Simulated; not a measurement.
CH6AlClSi, SMILES [AlH2][CH]([SiH3])Cl, energies of removing a hydrogen

Computed with the program's Python interface.

Script `bde_ch6alclsi.py`:
```python
import dft as az
from ase import Atoms


def single_point(molecule, charge=0, unpaired=0):
    calc = molecule.calculation().basis(gaussian="cc-pVDZ").functional("CAM-B3LYP").accuracy("high")
    if charge:
        calc = calc.charge(charge)
    if unpaired:
        calc = calc.spin("collinear", total=unpaired)
    return calc.run().report["free_energy_ev"]

def without(molecule, index):
    rest = az.Crystal.molecule()
    for i, site in enumerate(molecule.cartesian_sites):
        if i != index:
            rest = rest.atom(site.symbol, site.position_ang)
    return rest

atoms = Atoms(["Al", "C", "Si", "Cl", "H", "H", "H", "H", "H", "H"], positions=[
    [-0.908, 1.3375, -0.5701],
    [-0.0671, -0.3971, -0.6948],
    [0.838, -0.7261, 0.8741],
    [-1.2164, -1.6471, -0.939],
    [-1.8284, 1.9047, -1.8263],
    [-0.8038, 2.2873, 0.7345],
    [0.671, -0.396, -1.5443],
    [1.5671, -2.0224, 0.7922],
    [-0.0598, -0.7085, 2.0657],
    [1.8905, 0.3165, 1.1109],
])
system = az.Crystal.molecule_from_ase(atoms)

whole = single_point(system, 0)
hydrogen = single_point(az.Crystal.molecule().atom("H", (0, 0, 0)), 0, 1)
print(f"E(molecule) = {whole:.5f} eV, E(H) = {hydrogen:.5f} eV")
for index in [5, 6, 9]:
    radical = single_point(without(system, index), 0, 1)
    print(f"H{index}: homolysis {96.485332 * (radical + hydrogen - whole):.1f} kJ/mol")
    anion = single_point(without(system, index), -1)
    print(f"H{index}: loss of a proton {96.485332 * (anion - whole):.1f} kJ/mol")
```

Output of `python bde_ch6alclsi.py`:
```text
E(molecule) = -28130.71513 eV, E(H) = -13.54839 eV
H5: homolysis 356.9 kJ/mol
H5: loss of a proton 1593.4 kJ/mol
H6: homolysis 417.1 kJ/mol
H6: loss of a proton 1573.6 kJ/mol
H9: homolysis 392.1 kJ/mol
H9: loss of a proton 1609.9 kJ/mol
```

What to keep in mind:
- These settings explore the input space; basis and method may be short of convergence.
- The geometry is a force-field or estimated start, not a minimum of this method, and the basis set is short of its limit. All parts are taken at fixed geometry, without zero-point energy.
- Anions want diffuse functions, which this basis lacks.
- Finished in 67 s on 1 thread of Intel(R) Xeon(R) 6975P-C (Granite Rapids) (shared host), peak memory 0.7 GiB.

(Lines on the test bed's own set-up are left out of the output.)
